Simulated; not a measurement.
# PtS2 (fluorite type): Wannier functions and tight-binding models, part 3 of 4

Aim: build maximally localised Wannier functions for PtS2 (fluorite type) from several sets of trial orbitals, and check spreads and centres, and how well the models interpolate the bands. The runs, in order: PBE, anion s p, 6×6×6; PBE, anion s p, 4×4×4; PBE, anion p, 6×6×6; PBE, metal d and anion p, 6×6×6; PBE, metal d and anion p, disentangled, 6×6×6; PBE, metal d, 6×6×6; r2SCAN, anion s p, 6×6×6; r2SCAN, anion p, 6×6×6; r2SCAN, metal d and anion p, 6×6×6 (level, trial orbitals, Wannier mesh).

Plane waves, PAW; no spin-orbit coupling unless a run is so named. The steps go on from the part before.

### Step 6. PBE, metal d and anion p, disentangled, 6×6×6

input.yaml

```yaml
crystal:
  lattice:
    - [0.0, 2.9757935506, 2.9757935506]
    - [2.9757935506, 0.0, 2.9757935506]
    - [2.9757935506, 2.9757935506, 0.0]
  atoms:
    - { symbol: Pt, position: [0.0, 0.0, 0.0] }
    - { symbol: S, position: [0.25, 0.25, 0.25] }
    - { symbol: S, position: [0.75, 0.75, 0.75] }
kpoints:
  mp_grid: { grid: [6, 6, 6] }
  band_path:
    path:
      - [[0.0, 0.0, 0.0], [0.5, -2.140341704783e-35, 0.5], [0.625, 0.25, 0.625]]
      - [[0.375, 0.375, 0.75], [0.0, 0.0, 0.0], [0.5, 0.5, 0.5], [0.5, 0.25, 0.75], [0.5, -2.140341704783e-35, 0.5]]
    npoints: 10
hamiltonian:
  xc: pbe
scf:
  occupations: { method: fermi_dirac, width: 0.02 }
  n_extra_bands: 11
output:
  forces: false
  stress: false
  eigenvalues: true
  wannier:
    kmesh: [6, 6, 6]
    projections: [{ species: Pt, l: d, shell: 5 }, { species: S, l: p, shell: 3 }]
    minimise: true
    write_hr: true
    conv_tol: 1.0e-08
    max_iter: 3000
    disentanglement: { window: [2.92, 21.92], frozen_window: [6.92, 13.92] }
```

The run is started by

```console
$ dft run input.yaml --threads 4 --pin off --max-ram 3686MiB --backend cpu --events-out ev --progress --plain --runs-dir out
```

The log of the run:

```text
Warning: RAYON_NUM_THREADS=4 ignored (pool sized by the plan → 4); use --threads N
scf.n_extra_bands = 11 over 15 filled bands (N_el = 30.0): the run solves 26 bands
Engine: dft, aarch64-unknown-linux-gnu
Pseudopotentials: kind: paw
Pseudopotential: Pt, paw, valence charge 18, recommended cutoff 420 eV (normal), Pt.paw
Pseudopotential: S, paw, valence charge 6, recommended cutoff 420 eV (normal), S.paw
Functional definition: PBE
  parameter kappa = 0.804
  parameter beta = 0.06672455060314922
  exchange = pbe_x(kappa = kappa, mu = beta*pi^2/3)
  correlation = pbe_c(beta = beta)
Crystal: 3 atoms, lattice volume = 52.703 Å³
Basis set: ecut = 420 eV, 965 PW (Γ)
Bands: 26, of which v1, the nominal top of the filled ones, is band 15 counted from 1 (14 counted from 0)
Symmetry: 48 space group operations
Space group: Fm-3m (ITA 225), of the structure as read, at distance tolerance 3.7e-5 Å
k-points: 16 of 216
Non-local potential: Pt, projectors of the file, l = 0: 3, l = 1: 2, l = 2: 2, l = 3: 1
Non-local potential: S, projectors of the file, l = 0: 2, l = 1: 2, l = 2: 2
PAW form: soft (Blöchl's): semilocal exchange-correlation on the pseudo side does not see the compensation charge
PAW one-centre angular grid: Pt, 590 points (default); XC on 64 Gauss nodes
PAW one-centre angular grid: S, 110 points (default); XC on 64 Gauss nodes
Initial density: superposition of atomic densities (neutral atoms: chi_scale 0, normalization atom), corrected by the library's trained network
Initial wavefunctions: pseudopotential atomic-orbital guess
Functional: x = pbe(κ = 0.804, μ = 0.2195149727645171), c = pbe(β = 0.06672455060314922)
SCF iter   1: F=—  HF=-14326.384575 eV  |F-HF|=—  |Δ(HF+E_count)|=         —  Δρ=7.70e-3  dr2=1.94e-2  ethr=1.77e-3  ⟨swp⟩=5.9  Hψ=2001  notcnv=0  defer=9
preconditioner: auto → LDOS  [insulator: Δε(μ)=0.245 eV  Ē_g=13.501 eV  σ=0.020 eV  W_gap=0.76  n_scr=14 (ndim 8)  ℏωp=24.0 eV  f_vac=0.032  D(μ)=1.58/eV (n_scr^D=14)  ε∞_Penn≈4.2  β→1.0]
SCF iter   2: F=—  HF=-14326.382320 eV  |F-HF|=—  |Δ(HF+E_count)|=   2.25e-3  Δρ=2.25e-3  dr2=2.51e-3  ethr=6.48e-5  ⟨swp⟩=2.2  Hψ=820  notcnv=0  defer=52
SCF iter   3: F=—  HF=-14326.381791 eV  |F-HF|=—  |Δ(HF+E_count)|=   5.29e-4  Δρ=5.34e-4  dr2=1.65e-4  ethr=8.35e-6  ⟨swp⟩=2.0  Hψ=707  notcnv=0  defer=52
SCF iter   4: F=—  HF=-14326.381754 eV  |F-HF|=—  |Δ(HF+E_count)|=   3.70e-5  Δρ=7.37e-5  dr2=3.08e-6  ethr=5.51e-7  ⟨swp⟩=2.6  Hψ=566  notcnv=0  defer=52
SCF iter   5: F=—  HF=-14326.381754 eV  |F-HF|=—  |Δ(HF+E_count)|=   1.37e-7  Δρ=5.40e-6  dr2=1.77e-8  ethr=1.03e-8  ⟨swp⟩=2.4  Hψ=543  notcnv=0  defer=52
SCF iter   6: F=-14326.381754 eV  HF=-14326.381754 eV  |F-HF|=4.37e-11  |Δ(HF+E_count)|=   1.02e-8  Δρ=4.43e-7  dr2=5.33e-11  ethr=5.92e-11  ⟨swp⟩=5.8  Hψ=1511  notcnv=0
SCF 1 converged in 6 iterations: F = -14326.381754 eV  dr2 = 5.33e-11
NSCF: frozen V_eff on 62 k-points
NSCF: frozen V_eff on 19 k-points
the Wannier pass solved 19 of the 216 points of its mesh, and has the states at the others by symmetry: states obtained by the crystal's operations at points that were solved too leave a residual of 5.61e-13 eV (read by the count's bands and the next), within 4.17e-6 eV
NSCF: frozen V_eff on 19 k-points
the Wannier pass solved 19 of the 216 points of its mesh, and has the states at the others by symmetry: states obtained by the crystal's operations at points that were solved too leave a residual of 5.75e-13 eV (read by the count's bands and the next), within 4.17e-6 eV
SCF converged after 6 iterations
Free energy (F): -14326.381754 eV
Harris-Foulkes:  -14326.381754 eV  (|F-HF|=4.37e-11)
Internal energy: -14326.379507 eV  (E = F + TS)
E sigma→0 (E₀):  -14326.380631 eV
Entropy (-TS):   -0.002247 eV (-0.749 meV/atom)
Fermi energy:    12.521700 eV
--- Per-component energies (eV) ---
  E_band       = -282.937071
  E_kinetic    = 845.815123
  E_local      = -2610.294212  (includes V_loc(G=0)·N_el)
  E_nonlocal   = 258.717636
  E_hartree    = 997.753264
  E_xc         = -454.080866
  E_vxc        = -475.260875  (∫ρ·V_xc dr)
  E_paw        = -10653.884093  (= ΣΔE_a)
  E_vpaw       = -297.421772  (= ΣTr[D̂ρ^β])
  E_aug_tail   = 0.000207  (compensation charges beyond the density's cutoff)
  E_ewald      = -2710.406567
  E_smearing   = -0.002247  (= −TS)
  E_closure    = -0.000000  (closes the sum)
  Σ components = -14326.381754   (vs F -14326.381754, Δ=0.00e0)
--- Band table (eV; the first three rows and the last of 16) ---
  k-point 0: bands = ["-87.1469", "-41.3522", "-41.3522", "-41.3522", "-3.6904", "0.8208", "5.2001", "5.2001", "5.2001", "8.3611", "8.3611", "10.9789", "10.9789", "10.9789", "12.9152", "12.9152", "12.9152", "15.4138", "16.0685", "16.0685", "16.0685", "20.4486", "20.4486", "21.3948", "28.8030", "28.8030"]
  k-point 1: bands = ["-87.1469", "-41.3529", "-41.3523", "-41.3523", "-3.4264", "0.2982", "5.3674", "5.3674", "6.0239", "8.1752", "8.1752", "9.5186", "10.6711", "10.6711", "12.1458", "12.7727", "12.7727", "15.8232", "16.9106", "16.9106", "17.7091", "20.8807", "20.8807", "22.9446", "26.4175", "27.3685"]
  k-point 2: bands = ["-87.1469", "-41.3543", "-41.3526", "-41.3526", "-2.7142", "-0.6616", "5.7329", "5.7329", "7.5392", "7.6456", "8.0454", "8.0454", "9.6460", "9.6460", "10.9878", "12.8645", "12.8645", "16.6158", "18.7355", "18.7355", "19.4760", "22.1554", "22.1554", "24.3307", "24.8890", "24.8890"]
  k-point 15: bands = ["-87.1469", "-41.3546", "-41.3537", "-41.3533", "-1.6410", "-1.2208", "4.2519", "5.6055", "6.9165", "7.3862", "7.5222", "8.7490", "9.3292", "10.5075", "12.1396", "12.3014", "13.9931", "15.4789", "18.7841", "19.9380", "21.2326", "21.9390", "23.1802", "24.4016", "24.7787", "25.3443"]
Wannier search: line search 1 of at most 3000: gauge-dependent spread (as the search counts it) 0.8442420 Å², largest recent change 1.7e-1 Å² and fall left 4.1e-5 Å² against conv_tol 1.0e-8 Å², 0 stops escaped
```

Wall time 4.2 s (4 threads of Arm Neoverse V1, shared host); peak memory 0.42 GiB.

wannier.win, as written (k points left out):

```
! dft wannier90 interface
! projections by site (counted from 0) and shell: 0 5D, 1 3P, 2 3P
! states of the run's bands (counted from 1): 1-24
num_bands = 24
num_wann  = 11
num_iter  = 2000
conv_tol = 1e-8
conv_window = 5
dis_win_min = 2.92
dis_win_max = 21.92
dis_froz_min = 6.92
dis_froz_max = 13.92
dis_num_iter = 10000
guiding_centres = true
write_hr = true

begin unit_cell_cart
Ang
  0.0  2.9757935506  2.9757935506
  2.9757935506  0.0  2.9757935506
  2.9757935506  2.9757935506  0.0
end unit_cell_cart

begin atoms_frac
Pt  0.0  0.0  0.0
S  0.25  0.25  0.25
S  0.75  0.75  0.75
end atoms_frac

mp_grid = 6 6 6
```

The windows are typed on the program's own energy scale, on which the last band filled by count tops at 12.92 eV (the bands overlap, so it is not filled everywhere).

The head of wannier.spreads.toml:

```toml
omega_i_ang2 = 15.893532083275254
omega_d_ang2 = 0.0030718800276450056
omega_od_ang2 = 0.7979283068249204
omega_total_ang2 = 16.69453227012782
least_projectability = 0.5473086223990751
b_vectors_match_mmn = true
n_iter = 40
converged = true
rejected_fitted_steps = 0
dis_converged = true
dis_n_iter = 107
dis_n_moved = 0
dis_level_miss = 0.0018500095018159925
```

The functions (centres in Å, on-site energies from the highest level of the last filled band):

| n | x | y | z | spread (Å²) | on-site (eV) | nearest atoms | distance (Å) |
| --- | --- | --- | --- | --- | --- | --- | --- |
| 1 | 0.000 | 0.000 | 0.000 | 1.204 | -4.320 | Pt1 | 0.00 |
| 2 | 0.000 | 0.000 | 0.000 | 1.248 | -3.559 | Pt1 | 0.00 |
| 3 | 0.000 | 0.000 | 0.000 | 1.248 | -3.559 | Pt1 | 0.00 |
| 4 | 0.000 | 0.000 | 0.000 | 1.203 | -4.336 | Pt1 | 0.00 |
| 5 | 0.000 | 0.000 | 0.000 | 1.249 | -3.548 | Pt1 | 0.00 |
| 6 | 1.510 | 1.532 | 1.466 | 1.757 | -3.949 | S2 | 0.05 |
| 7 | 1.444 | 1.465 | 1.466 | 1.757 | -3.949 | S2 | 0.05 |
| 8 | 1.510 | 1.466 | 1.532 | 1.757 | -3.949 | S2 | 0.05 |
| 9 | 4.508 | 4.486 | 4.486 | 1.757 | -3.949 | S3 | 0.05 |
| 10 | 4.441 | 4.420 | 4.486 | 1.757 | -3.949 | S3 | 0.05 |
| 11 | 4.441 | 4.486 | 4.419 | 1.757 | -3.949 | S3 | 0.05 |

The largest hoppings ⟨m, 0|H|n, R⟩, one of each Hermitian pair (signs follow the phases of the functions):

```
 m  n      R  distance (Å)  t (eV)
 6  3  0 0 1          2.53  -1.444
10  3  1 1 0          2.53  -1.444
 2  7  0 0 0          2.53   1.444
 9  2  1 1 1          2.53  -1.444
11  5  1 0 1          2.53   0.908
 8  5  0 1 0          2.53  -0.908
 8  5  1 0 0          2.58  -0.904
11  5  0 1 1          2.58   0.904
```

Interpolated bands at the corners of the path, eV from the highest level of the last filled band (the lowest 3 left out):

```
point     e4     e5     e6     e7     e8     e9    e10   e11
    Γ  -4.55  -4.55  -1.94  -1.94  -1.94   0.00   0.00  0.00
    X  -5.41  -5.41  -4.39  -4.09  -2.86  -0.35   0.76  0.76
    U  -5.77  -5.11  -4.01  -3.79  -2.34  -1.35   0.30  0.32
    K  -5.77  -5.11  -4.01  -3.79  -2.34  -1.35   0.30  0.32
    Γ  -4.55  -4.55  -1.94  -1.94  -1.94   0.00   0.00  0.00
    L  -4.36  -4.36  -4.35  -4.35  -4.22  -2.65   0.04  0.04
    W  -5.72  -5.39  -4.15  -3.41  -1.74  -1.74  -0.68  1.16
    X  -5.41  -5.41  -4.39  -4.09  -2.86  -0.35   0.76  0.76
```

Along the path each interpolated band stays within 0.37, 0.12, 0.07, 0.01, 0.00, 0.02, 0.01, 0.00, 0.03, 0.02, 0.01 eV of the nearest computed level, from the lowest band up; bands outside the frozen window needn't match, and between the mesh's points a coarse mesh lets the others stray too.

### Step 7. PBE, metal d, 6×6×6

input.yaml: that of step 6 with these lines changed.

```diff
@@ -20,3 +20,3 @@
   occupations: { method: fermi_dirac, width: 0.02 }
-  n_extra_bands: 11
+  n_extra_bands: 6
 output:
@@ -27,3 +27,3 @@
     kmesh: [6, 6, 6]
-    projections: [{ species: Pt, l: d, shell: 5 }, { species: S, l: p, shell: 3 }]
+    projections: [{ species: Pt, l: d, shell: 5 }]
     minimise: true
@@ -32,2 +32 @@
     max_iter: 3000
-    disentanglement: { window: [2.92, 21.92], frozen_window: [6.92, 13.92] }
```

The run is started by

```console
$ dft run input.yaml --threads 4 --pin off --max-ram 3686MiB --backend cpu --events-out ev --progress --plain --runs-dir out
```

The log of the run:

```text
Warning: RAYON_NUM_THREADS=4 ignored (pool sized by the plan → 4); use --threads N
scf.n_extra_bands = 6 over 15 filled bands (N_el = 30.0): the run solves 21 bands
[... 9 set-up lines as earlier in the session ...]
Crystal: 3 atoms, lattice volume = 52.703 Å³
Basis set: ecut = 420 eV, 965 PW (Γ)
Bands: 21, of which v1, the nominal top of the filled ones, is band 15 counted from 1 (14 counted from 0)
[... 2 set-up lines as earlier in the session ...]
k-points: 16 of 216
[... 8 set-up lines as earlier in the session ...]
SCF iter   1: F=—  HF=-14326.384554 eV  |F-HF|=—  |Δ(HF+E_count)|=         —  Δρ=7.72e-3  dr2=1.98e-2  ethr=1.77e-3  ⟨swp⟩=6.1  Hψ=1703  notcnv=0  defer=1
preconditioner: auto → LDOS  [insulator: Δε(μ)=0.245 eV  Ē_g=10.440 eV  σ=0.020 eV  W_gap=0.76  n_scr=14 (ndim 8)  ℏωp=24.0 eV  f_vac=0.032  D(μ)=1.58/eV (n_scr^D=14)  ε∞_Penn≈6.3  β→1.0]
SCF iter   2: F=—  HF=-14326.382413 eV  |F-HF|=—  |Δ(HF+E_count)|=   2.14e-3  Δρ=2.38e-3  dr2=2.84e-3  ethr=6.61e-5  ⟨swp⟩=2.1  Hψ=702  notcnv=0  defer=7
SCF iter   3: F=—  HF=-14326.381785 eV  |F-HF|=—  |Δ(HF+E_count)|=   6.28e-4  Δρ=5.35e-4  dr2=1.65e-4  ethr=9.45e-6  ⟨swp⟩=2.0  Hψ=639  notcnv=0  defer=7
SCF iter   4: F=—  HF=-14326.381752 eV  |F-HF|=—  |Δ(HF+E_count)|=   3.34e-5  Δρ=7.19e-5  dr2=2.96e-6  ethr=5.49e-7  ⟨swp⟩=2.4  Hψ=474  notcnv=0  defer=7
SCF iter   5: F=—  HF=-14326.381754 eV  |F-HF|=—  |Δ(HF+E_count)|=   2.58e-6  Δρ=4.42e-6  dr2=1.11e-8  ethr=9.86e-9  ⟨swp⟩=2.3  Hψ=509  notcnv=0  defer=7
SCF iter   6: F=-14326.381754 eV  HF=-14326.381754 eV  |F-HF|=2.91e-11  |Δ(HF+E_count)|=   1.45e-8  Δρ=5.64e-7  dr2=7.92e-11  ethr=3.71e-11  ⟨swp⟩=2.9  Hψ=1050  notcnv=0
SCF 1 converged in 6 iterations: F = -14326.381754 eV  dr2 = 7.92e-11
NSCF: frozen V_eff on 62 k-points
NSCF: frozen V_eff on 19 k-points
the Wannier pass solved 19 of the 216 points of its mesh, and has the states at the others by symmetry: states obtained by the crystal's operations at points that were solved too leave a residual of 4.96e-13 eV (read by the count's bands and the next), within 4.17e-6 eV
SCF converged after 6 iterations
Free energy (F): -14326.381754 eV
Harris-Foulkes:  -14326.381754 eV  (|F-HF|=2.91e-11)
Internal energy: -14326.379507 eV  (E = F + TS)
E sigma→0 (E₀):  -14326.380631 eV
Entropy (-TS):   -0.002247 eV (-0.749 meV/atom)
Fermi energy:    12.521701 eV
--- Per-component energies (eV) ---
  E_band       = -282.937057
  E_kinetic    = 845.815116
  E_local      = -2610.294249  (includes V_loc(G=0)·N_el)
  E_nonlocal   = 258.717646
  E_hartree    = 997.753303
  E_xc         = -454.080860
  E_vxc        = -475.260869  (∫ρ·V_xc dr)
  E_paw        = -10653.884103  (= ΣΔE_a)
  E_vpaw       = -297.421783  (= ΣTr[D̂ρ^β])
  E_aug_tail   = 0.000207  (compensation charges beyond the density's cutoff)
  E_ewald      = -2710.406567
  E_smearing   = -0.002247  (= −TS)
  E_closure    = 0.000000  (closes the sum)
  Σ components = -14326.381754   (vs F -14326.381754, Δ=0.00e0)
--- Band table (eV; the first three rows and the last of 16) ---
  k-point 0: bands = ["-87.1469", "-41.3522", "-41.3522", "-41.3522", "-3.6904", "0.8208", "5.2001", "5.2001", "5.2001", "8.3611", "8.3611", "10.9789", "10.9789", "10.9789", "12.9152", "12.9152", "12.9152", "15.4138", "16.0685", "16.0685", "16.0685"]
  k-point 1: bands = ["-87.1469", "-41.3529", "-41.3523", "-41.3523", "-3.4264", "0.2982", "5.3674", "5.3674", "6.0239", "8.1752", "8.1752", "9.5186", "10.6711", "10.6711", "12.1458", "12.7727", "12.7727", "15.8232", "16.9106", "16.9106", "17.7091"]
  k-point 2: bands = ["-87.1469", "-41.3543", "-41.3526", "-41.3526", "-2.7142", "-0.6616", "5.7329", "5.7329", "7.5392", "7.6456", "8.0454", "8.0454", "9.6460", "9.6460", "10.9878", "12.8645", "12.8645", "16.6158", "18.7355", "18.7355", "19.4760"]
  k-point 15: bands = ["-87.1469", "-41.3546", "-41.3537", "-41.3533", "-1.6410", "-1.2208", "4.2519", "5.6055", "6.9165", "7.3862", "7.5222", "8.7490", "9.3292", "10.5075", "12.1396", "12.3014", "13.9931", "15.4789", "18.7841", "19.9380", "21.2326"]
Wannier search: line search 1 of at most 3000: gauge-dependent spread (as the search counts it) 0.6575847 Å², largest recent change 7.0e-2 Å² and fall left 4.0e-5 Å² against conv_tol 1.0e-8 Å², 0 stops escaped
```

Wall time 1.5 s (4 threads of Arm Neoverse V1, shared host); peak memory 0.33 GiB.

wannier.win names the bands that the functions span: combinations of 7-15 (counted from 1; 15 are filled by count, though the bands overlap). Combinations are drawn from entangled bands, so such a model needn't follow any one band.

The head of wannier.spreads.toml:

```toml
omega_i_ang2 = 19.069130492900094
omega_d_ang2 = 0.0000000000000000002340556282721821
omega_od_ang2 = 0.6516608887595584
omega_total_ang2 = 19.72079138165965
least_projectability = 0.5490828885878267
b_vectors_match_mmn = true
n_iter = 51
converged = true
rejected_fitted_steps = 0
```

The functions (centres in Å, on-site energies from the highest level of the last filled band):

```csv
n,x,y,z,spread (Å²),on-site (eV),nearest atoms,distance (Å)
1,0.000,0.000,0.000,2.827,-4.508,Pt1,0.00
2,0.000,0.000,0.000,4.689,-5.530,Pt1,0.00
3,0.000,0.000,0.000,4.689,-5.530,Pt1,0.00
4,0.000,0.000,0.000,2.828,-4.508,Pt1,0.00
5,0.000,0.000,0.000,4.689,-5.530,Pt1,0.00
```

The largest hoppings ⟨m, 0|H|n, R⟩, one of each Hermitian pair (signs follow the phases of the functions):

```
m  n       R  distance (Å)  t (eV)
5  5   0 0 1          4.21  -0.496
3  3   0 1 0          4.21  -0.495
2  2   1 0 0          4.21  -0.494
2  3  1 -1 0          4.21   0.279
3  2  1 -1 0          4.21   0.279
5  3  0 1 -1          4.21  -0.279
3  5  0 1 -1          4.21  -0.279
2  5  1 0 -1          4.21  -0.279
```

Interpolated bands at the corners of the path, eV from the highest level of the last filled band:

| point | e1 | e2 | e3 | e4 | e5 |
| --- | --- | --- | --- | --- | --- |
| Γ | -7.72 | -7.72 | -7.72 | -4.55 | -4.55 |
| X | -5.41 | -5.41 | -4.56 | -4.09 | -2.86 |
| U | -5.57 | -4.99 | -3.99 | -3.72 | -2.67 |
| K | -5.57 | -4.99 | -3.99 | -3.72 | -2.67 |
| Γ | -7.72 | -7.72 | -7.72 | -4.55 | -4.55 |
| L | -6.99 | -6.99 | -4.36 | -4.36 | -2.78 |
| W | -5.60 | -4.69 | -4.68 | -4.30 | -3.97 |
| X | -5.41 | -5.41 | -4.56 | -4.09 | -2.86 |

Along the path each interpolated band stays within 1.25, 1.25, 0.79, 0.68, 0.69 eV of the nearest computed level, from the lowest band up.

Misses of an eV or more mean that the model does not follow those bands.

(Continued in part 4 of 4.)
